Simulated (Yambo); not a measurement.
# Ta2C (P-3m1) in Yambo: further runs, part 3 of 3

Yambo 5.3.0. Earlier steps stand in the parts before.

## Step 6: Optical spectrum, PBEsol (cell squeezed)

The input, optics1.in:

```
optics
chi
Chimod= "HARTREE"
% BndsRnXd
 1 | 40 |
%
NGsBlkXd= 3 Ry
% LongDrXd
 1 | 0 | 0 |
%
% QpntsRXd
 1 | 1 |
%
% EnRngeXd
 0 | 20 | eV
%
% DmRngeXd
 0.1 | 0.1 | eV
%
ETStpsXd= 200
```

The input, scf.in:

```
&CONTROL
  calculation = 'scf'
  prefix = 'pwscf'
  outdir = './tmp'
  pseudo_dir = './pseudo'
/
&SYSTEM
  ibrav = 0
  nat = 3
  ntyp = 2
  ecutwfc = 82
  nbnd = 22
  occupations = 'smearing'
  smearing = 'fd'
  degauss = 0.00367493
  force_symmorphic = .true.
/
&ELECTRONS
  conv_thr = 6d-10
  electron_maxstep = 120
  mixing_beta = 0.5
/
ATOMIC_SPECIES
Ta   180.9479 Ta.upf
C     12.0110 C.upf
CELL_PARAMETERS angstrom
   3.0207636354    0.0000000000    0.0000000000
  -1.5103818177    2.6160580470    0.0000000000
   0.0000000000    0.0000000000    4.8108133700
ATOMIC_POSITIONS crystal
Ta     0.6666666667    0.3333333333    0.7479900000
Ta     0.3333333333    0.6666666667    0.2520100000
C      0.0000000000    0.0000000000    0.0000000000
K_POINTS automatic
12 12 6 0 0 0
```

The input, nscf.in:

```
&CONTROL
  calculation = 'nscf'
  prefix = 'pwscf'
  outdir = './tmp'
  pseudo_dir = './pseudo'
/
&SYSTEM
  ibrav = 0
  nat = 3
  ntyp = 2
  ecutwfc = 82
  nbnd = 75
  occupations = 'smearing'
  smearing = 'fd'
  degauss = 0.00367493
  force_symmorphic = .true.
/
&ELECTRONS
  conv_thr = 1d-08
  diago_full_acc = .true.
  diago_thr_init = 1d-06
/
ATOMIC_SPECIES
Ta   180.9479 Ta.upf
C     12.0110 C.upf
CELL_PARAMETERS angstrom
   3.0207636354    0.0000000000    0.0000000000
  -1.5103818177    2.6160580470    0.0000000000
   0.0000000000    0.0000000000    4.8108133700
ATOMIC_POSITIONS crystal
Ta     0.6666666667    0.3333333333    0.7479900000
Ta     0.3333333333    0.6666666667    0.2520100000
C      0.0000000000    0.0000000000    0.0000000000
K_POINTS automatic
3 3 4 0 0 0
```

Potentials or basis: PseudoDojo 0.4.1 SR PBEsol standard.

The run is started by

```
> OMP_NUM_THREADS=1 pw.x -in scf.in > scf.out
> OMP_NUM_THREADS=1 pw.x -in nscf.in > nscf.out
> cd tmp/pwscf.save; p2y; mv SAVE ../..; cd ../..
> OMP_NUM_THREADS=1 yambo
> OMP_NUM_THREADS=1 yambo -F optics1.in -J optics1 -C optics1_out
```

Yambo's report:

```text
[... sections 02.01 to 02.04 as in the set-up run ...]

  [02.05] Energies & Occupations
  ==============================

  [X] === General ===
  [X] Electronic Temperature                        :  0.258606E-1   300.100    [eV K]
  [X] Bosonic    Temperature                        :  0.258606E-1   300.100    [eV K]
  [X] Finite Temperature mode                       : yes
  [X] El. density                                   :  0.78911E+24 [cm-3]
  [X] Fermi Level                                   :  19.94991 [eV]

  [X] === Gaps and Widths ===
  [X] Conduction Band Min                           :  19.94991 [eV]
  [X] Valence Band Max                              :  19.94991 [eV]
  [X] Filled Bands                                  :  13
  [X] Metallic Bands                                :  14  16
  [X] Empty Bands                                   :   17   75

  [X] === Metallic Characters ===
  [X] N of el / N of met el                         :  30.00000   3.99695
  [X] Average metallic occ.                         :  0.333079

  [WARNING] [X] Metallic system

 [03] Transferred momenta grid and indexing
 ==========================================

 IBZ Q-points                                      :  10
 BZ  Q-points                                      :   36

 K/Q-points units:
 rlu = crystal or reduced units; cc = cartesian coordinates; iku = interal k-units

 Q [ 1]         [rlu]:  0.000000  0.000000  0.000000
 Q [ 2]         [rlu]:  0.000000  0.000000  0.250000
 Q [ 3]         [rlu]:  0.000000  0.000000 -0.500000
 Q [ 4]         [rlu]:  0.30122E-16  0.33333       0.0000
 Q [ 5]         [rlu]:  0.30122E-16  0.33333      0.25000
 Q [ 6]         [rlu]:  0.30122E-16  0.33333     -0.50000
 Q [ 7]         [rlu]:  0.333333  0.333333  0.000000
 Q [ 8]         [rlu]:  0.333333  0.333333  0.250000
 Q [ 9]         [rlu]:  0.333333  0.333333 -0.500000
 Q [10]         [rlu]:  0.30122E-16  0.33333     -0.25000

 [WARNING] [Xd] User bands 1-40 break level degeneracy

 [04] Dipoles
 ============

  [04.01] Setup: observables and procedures
  =========================================

  [WARNING] [x,Vnl] slows the Dipoles computation. To neglect it rename the ns.kb_pp file
  [WF-Oscillators/G space/Transverse up loader] Normalization (few states)  min/max  :  0.18057E-16   1.0000

  [WR./optics1//ndb.dipoles]------------------------------------------------------
   Brillouin Zone Q/K grids (IBZ/BZ)                :   10   36   10   36
   RL vectors                                       :   4091 [WF]
   Fragmentation                                    : yes
   Electronic Temperature                           :  300.1000 [K]
   Bosonic    Temperature                           :  300.1000 [K]
   DIP band range                                   :    1   40
   DIP band range limits                            :  16  14
   DIP e/h energy range                             : -1.000000 -1.000000 [eV]
   RL vectors in the sum                            :   4091
   [r,Vnl] included                                 : yes
   Bands ordered                                    : yes
   Direct v evaluation                              : no
   Approach used                                    : G-space v
   Dipoles computed                                 : R V P [G-space]
   Wavefunctions                                    : Perdew, Burke & Ernzerhof SOL(X)+Perdew, Burke & Ernzerhof SOL(C)

  [WARNING] [r,Vnl^pseudo] included in position and velocity dipoles.

  [WARNING] In case H contains other non local terms, these are neglected

 [05] Optics
 ===========

 [X-CG] R(p) Tot o/o(of R):   2637  13928    100

 [WARNING] The system is a metal but Drude term not included.
```

Wall time 2.7 min (1 thread of Arm Neoverse V1, shared host); peak memory 0.29 GiB.

What came out:

- Band gap on the k mesh, mean-field level: none (metal or under the smearing width)

Dielectric function (along the field direction of the input):
```
energy (eV)  real part  imaginary part
       0.30      18.32            0.21
       0.90      17.21            1.03
       1.61      22.21            1.19
       2.31      21.54           12.29
       3.02       1.87            9.74
       3.62      22.26            9.09
       4.32      18.35           38.07
       5.03      -4.25           22.23
       5.73     -10.88           14.05
       6.33      -5.91            9.02
       7.04      -4.62            6.99
       7.74      -2.03            4.98
       8.44      -0.72            7.41
       9.05      -1.33            8.40
       9.75       0.53            6.81
      10.45      -1.34            3.52
      11.16      -0.75            3.33
      11.76       0.74            4.95
      12.46      -0.48            3.37
      13.17      -2.11            2.97
      13.87      -3.17            1.62
      14.47      -1.55            2.88
      15.18      -1.72            1.91
      15.88      -1.57            0.81
      16.58      -0.93            1.35
      17.19      -1.08            0.75
      17.89      -0.93            0.76
      18.59      -0.23            0.47
      19.30      -0.56            0.48
      20.00      -0.16            0.42
```

Caveat: the k mesh is coarse (spacing up to 0.80 Å⁻¹), so the values aren't converged; the intraband (Drude) term of the metal is left out; the ground state has no gap, which makes the many-body step unreliable; spectra need much finer meshes, so this one isn't converged; these spectra lack excitons. Spin-orbit coupling is left out, which matters for the levels of Ta.

## Step 7: The runs side by side

| task | random integration of the Coulomb term | direction of the field or of q to 0 | states corrected | frequency dependence of W | terminator of the band sum in the self-energy | gap on the mesh (eV) |
| --- | --- | --- | --- | --- | --- | --- |
| G0W0 quasiparticle levels | yes | x + y + z | Γ and the k points of the band edges | plasmon pole | Bruneval-Gonze | none |
| optical spectrum | - | x | - | - | - | none |
| optical spectrum by the Bethe-Salpeter equation | yes | x | - | - | - | - |

Alike in all rows: level PBEsol; potentials or basis PseudoDojo 0.4.1 SR PBEsol standard; no spin polarisation; cell squeezed; k mesh 3 × 3 × 4; cutoff (eV) 1116; smearing fermi-dirac 0.05 eV; the mesh is coarse, so values aren't converged.

Caveats: all runs use coarse meshes; the ground state has no gap, which makes the many-body step unreliable; the intraband (Drude) term of the metal is left out (some runs); spectra need much finer meshes, so this one isn't converged (some runs); the plasmon-pole model is rough for a metal (some runs); the screening block or the number of bands is too small for a converged GW gap (some runs); this version prints the column dSc/dw multiplied by 27.2 (some runs); the terminator is approximate in this version, by hundredths of an eV (some runs).

Absolute energies hang on the potentials; compare differences alone.
